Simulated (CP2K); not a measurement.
**GFN2-xTB run of C2H6BFOSi (SMILES OC1([SiH2]F)BC1)**

Aim: the energy difference between two shapes of C2H6BFOSi at GFN2-xTB, from 2 runs. 

The calculation is run with CP2K 2026.2.

1 further run of the same task is left out (set aside as unsound or not needed).

## 1. Starting point

The species is C2H6BFOSi (12 atoms), meant as a singlet with charge 0. As SMILES, `OC1([SiH2]F)BC1`. Geometry: a rough force-field guess. This is one conformer, not always the lowest.

Bond lengths: O1–C2 1.374 Å, C2–Si3 1.873 Å, Si3–F4 1.593 Å, C2–B5 1.608 Å, C2–C6 1.475 Å, B5–C6 1.599 Å, O1–H7 1.032 Å, Si3–H8 1.454 Å, Si3–H9 1.539 Å, B5–H10 1.191 Å, C6–H11 1.126 Å, C6–H12 1.102 Å. Some angles: O1–C2–Si3 117.7°, O1–C2–B5 115.3°, O1–C2–C6 112.5°, Si3–C2–B5 118.2°, Si3–C2–C6 118.9°, B5–C2–C6 62.3°, C2–Si3–F4 110.3°, C2–B5–C6 54.7°, C2–C6–B5 62.9°, C2–O1–H7 103.0°.

## 2. Energy and forces at GFN2-xTB

File molecule.xyz:

```xyz
12

O     -0.765500    -0.466400    -1.556600
C     -0.102900    -0.077100    -0.418000
Si    -0.772400    -0.675100     1.226200
F     -2.219200    -0.062100     1.490600
B      0.573100     1.380700    -0.479200
C      1.357400    -0.007000    -0.610900
H     -1.669300     0.026600    -1.480000
H     -0.740500    -2.129100     1.233000
H      0.151400    -0.195000     2.359500
H      0.526500     2.568200    -0.398600
H      1.987300    -0.238700     0.293000
H      1.751100    -0.180100    -1.625000
```

File mol.inp:

```
&GLOBAL
  PROJECT mol
  RUN_TYPE ENERGY_FORCE
  PRINT_LEVEL MEDIUM
&END GLOBAL
&FORCE_EVAL
  METHOD QUICKSTEP
  &DFT
    &QS
      METHOD XTB
      EPS_DEFAULT 1.0E-10
      &XTB
        GFN_TYPE TBLITE
        &TBLITE
          METHOD GFN2
        &END TBLITE
        CHECK_ATOMIC_CHARGES F
      &END XTB
    &END QS
    &POISSON
      PERIODIC NONE
      POISSON_SOLVER ANALYTIC
    &END POISSON
    &SCF
      SCF_GUESS ATOMIC
      EPS_SCF 1.0E-07
      MAX_SCF 150
      ADDED_MOS 2
      &DIAGONALIZATION
        ALGORITHM STANDARD
      &END DIAGONALIZATION
      &MIXING
        METHOD DIRECT_P_MIXING
        ALPHA 0.4
      &END MIXING
      &SMEAR ON
        METHOD FERMI_DIRAC
        ELECTRONIC_TEMPERATURE [K] 300
      &END SMEAR
    &END SCF
    &PRINT
      &MOMENTS
        PERIODIC F
        REFERENCE COM
        MAX_MOMENT 1
      &END MOMENTS
      &MO ON
        ENERGIES T
        OCCUPATION_NUMBERS T
        NDIGITS 6
        &EACH
          QS_SCF 0
        &END EACH
        ADD_LAST NUMERIC
      &END MO
      &HIRSHFELD OFF
      &END HIRSHFELD
    &END PRINT
  &END DFT
  &SUBSYS
    &CELL
      ABC 16.2 16.7 16
      PERIODIC NONE
    &END CELL
    &TOPOLOGY
      COORD_FILE_NAME molecule.xyz
      COORD_FILE_FORMAT XYZ
      &CENTER_COORDINATES
      &END CENTER_COORDINATES
    &END TOPOLOGY
  &END SUBSYS
  &PRINT
    &FORCES ON
    &END FORCES
  &END PRINT
&END FORCE_EVAL
```

Run with:

```bash
OMP_NUM_THREADS=1 cp2k.psmp -i mol.inp > mol.out 2>&1
```

Standard output, shortened:

```text
CP2K| version string:                                       CP2K version 2026.2
[...]
 GLOBAL| Method name                                                        CP2K
[...]
 GLOBAL| Run type                                                   ENERGY_FORCE
[...]
                             - Atoms:                                         12
[...]
                             - Spherical basis functions:                     35
[...]
 Number of electrons:                                                         34
[...]
  *** SCF run converged in    20 steps ***
[...]
  Fermi energy:                                                -0.29236601071800
[...]
 TB_DIPOLE| Moment [Debye]          0.48757672       0.65947366       0.64845238
 TB_DIPOLE| Derivative [a.u.]       0.00000000       0.00000000       0.00000000
[...]
 ENERGY| Total FORCE_EVAL ( QS ) energy [hartree]            -19.072040978816286
 FORCES| Atomic forces [hartree/bohr]
 FORCES|   Atom     x               y               z               |f|
 FORCES|      1 -6.72512977E-02  1.28316443E-02 -1.72638466E-02   7.06075671E-02
 FORCES|      2  3.84358509E-03  3.18830990E-02  2.03469794E-02   3.80171635E-02
 FORCES|      3  3.21464232E-02 -6.71201802E-03  1.94648043E-02   3.81748912E-02
 FORCES|      4 -8.60948357E-03  2.03456029E-03  1.82088669E-04   8.84849135E-03
 FORCES|      5  5.66120488E-03 -1.66866782E-02  5.30980352E-03   1.84034911E-02
 FORCES|      6  3.17082537E-02  3.85819541E-02  1.40218017E-02   5.18709114E-02
 FORCES|      7  3.45815185E-02 -2.59695151E-02 -1.29589370E-02   4.51467738E-02
 FORCES|      8 -7.39333845E-03 -8.91353811E-04  9.47898563E-04   7.50696189E-03
 FORCES|      9 -1.58337534E-02 -3.54555284E-03 -1.55778545E-02   2.24932933E-02
 FORCES|     10  4.82352605E-04 -1.87601796E-02 -3.70432468E-03   1.91284872E-02
 FORCES|     11 -8.30764947E-03 -4.08160341E-03 -2.77686791E-02   2.92707374E-02
 FORCES|     12 -1.02781533E-03 -8.68435663E-03  1.70002657E-02   1.91176225E-02
 FORCES| Sum    -1.12323345E-16  2.42861287E-17 -1.38777878E-17
[...]
```

Wall time 0.46 s (1 thread of Arm Neoverse N1, shared host); peak memory 0.14 GiB.

## 3. The distorted shape

File molecule.xyz:

```xyz
12

O     -0.746943    -0.558104    -1.518154
C     -0.165456    -0.078951    -0.369635
Si    -0.729961    -0.631593     1.286958
F     -2.190391    -0.097472     1.468904
B      0.637381     1.432146    -0.431187
C      1.361902     0.053638    -0.573273
H     -1.643483    -0.009597    -1.443728
H     -0.750674    -2.075592     1.071154
H      0.123482    -0.141723     2.284630
H      0.541622     2.629570    -0.444001
H      1.972488    -0.304366     0.258502
H      1.729372    -0.204278    -1.555322
```

File molecule.inp:

```
&global
   project_name molecule
   run_type ENERGY_FORCE
   print_level MEDIUM
&end global

&force_eval
   method QUICKSTEP
   &dft
      charge 0
      multiplicity 1
      ! Quickstep
      &qs
         method XTB
         eps_default 1.0E-10
         &xtb
            gfn_type TBLITE
            &tblite
               method GFN2
            &end tblite
            check_atomic_charges F
         &end xtb
      &end qs
      ! no periodic images
      &poisson
         periodic NONE
         poisson_solver ANALYTIC
      &end poisson
      ! self-consistent field
      &scf
         scf_guess ATOMIC
         eps_scf 1.0E-07
         max_scf 150
         added_mos 2
         &diagonalization
            algorithm STANDARD
         &end diagonalization
         &mixing
            method DIRECT_P_MIXING
            alpha 0.4
         &end mixing
         &smear ON
            method FERMI_DIRAC
            electronic_temperature [K] 300
         &end smear
      &end scf
      ! extra output
      &print
         &moments
            periodic F
            reference COM
            max_moment 1
         &end moments
         &mo ON
            energies T
            occupation_numbers T
            ndigits 6
            &each
               qs_scf 0
            &end each
            add_last NUMERIC
         &end mo
         &hirshfeld OFF
         &end hirshfeld
      &end print
   &end dft
   ! atoms, cell and kinds
   &subsys
      ! box in angstrom
      &cell
         abc [angstrom] 16.2 16.7 15.8
         periodic NONE
      &end cell
      &topology
         coord_file_name molecule.xyz
         coord_file_format XYZ
         &center_coordinates
         &end center_coordinates
      &end topology
   &end subsys
   ! extra output
   &print
      &forces ON
      &end forces
   &end print
&end force_eval
```

Run with:

```bash
OMP_NUM_THREADS=1 cp2k.psmp -i molecule.inp -o molecule.out
```

Standard output, shortened:

```text
CP2K| version string:                                       CP2K version 2026.2
[...]
 GLOBAL| Method name                                                        CP2K
[...]
 GLOBAL| Run type                                                   ENERGY_FORCE
[...]
                             - Atoms:                                         12
[...]
                             - Spherical basis functions:                     35
[...]
 Number of electrons:                                                         34
[...]
  *** SCF run converged in    20 steps ***
[...]
  Fermi energy:                                                -0.29335060255210
[...]
 TB_DIPOLE| Moment [Debye]          0.76314313       0.94435515       1.13815641
 TB_DIPOLE| Derivative [a.u.]       0.00000000       0.00000000       0.00000000
[...]
 ENERGY| Total FORCE_EVAL ( QS ) energy [hartree]            -19.064651211614891
 FORCES| Atomic forces [hartree/bohr]
 FORCES|   Atom     x               y               z               |f|
 FORCES|      1 -7.78082562E-02  3.33780424E-02 -3.62165352E-03   8.47427567E-02
 FORCES|      2  6.80143649E-02  5.57781731E-02 -1.60447595E-03   8.79757510E-02
 FORCES|      3  1.26879747E-02 -3.40096200E-02 -1.74584241E-02   4.02794678E-02
 FORCES|      4 -2.95262194E-02  1.00849267E-02  7.09475294E-03   3.19974827E-02
 FORCES|      5 -1.82443565E-02 -2.60167607E-02 -3.27383488E-03   3.19444264E-02
 FORCES|      6 -2.50297745E-03  2.06191750E-02  1.93347230E-02   2.83768706E-02
 FORCES|      7  3.70557348E-02 -3.79445731E-02 -2.14736259E-02   5.72191813E-02
 FORCES|      8 -5.13426170E-03 -2.48986030E-03  9.19279861E-03   1.08197779E-02
 FORCES|      9  1.09167262E-02  8.92334643E-03  1.99271581E-02   2.44109125E-02
 FORCES|     10  2.97902609E-03 -2.24125353E-02 -1.96700815E-04   2.26105069E-02
 FORCES|     11  9.32927247E-04 -8.81815405E-04 -9.62708605E-03   9.71229826E-03
 FORCES|     12  6.29317357E-04 -5.02849889E-03  1.70636856E-03   5.34729231E-03
 FORCES| Sum     2.03396328E-16 -1.64798730E-17 -1.16226473E-16
[...]
```

Run time: 0.46 s. Hardware: 1 thread of Arm Neoverse N1, shared host; peak memory 0.14 GiB.

## 4. Outcome

At GFN2-xTB:

| quantity | value |
| --- | --- |
| first shape: total energy | -19.07204 Eh |
| first shape: dipole moment (from atomic charges alone) | 1.05 D |
| first shape: HOMO energy | -9.39 eV |
| first shape: LUMO energy | -7.08 eV |
| first shape: HOMO–LUMO gap | 2.31 eV |
| first shape: largest force on an atom | 3.631 eV/Å |
| distorted shape: total energy | -19.06465 Eh |
| distorted shape: dipole moment (from atomic charges alone) | 1.66 D |
| distorted shape: HOMO energy | -9.32 eV |
| distorted shape: LUMO energy | -7.10 eV |
| distorted shape: HOMO–LUMO gap | 2.22 eV |
| distorted shape: largest force on an atom | 4.524 eV/Å |
| energy change with the atoms displaced | 0.201 eV |

In words: With the atoms displaced the energy rises by 0.20 eV (4.6 kcal/mol). The first shape isn't relaxed at this level, so the change isn't measured from a minimum. The largest force (first shape) is 3.63 eV/Å: the shape isn't a stationary point for this species at this level. The dipole (first shape) comes from point charges on the atoms alone, without atomic dipoles, so it is partial. The dipole (distorted shape) comes from point charges on the atoms alone, without atomic dipoles, so it is partial.
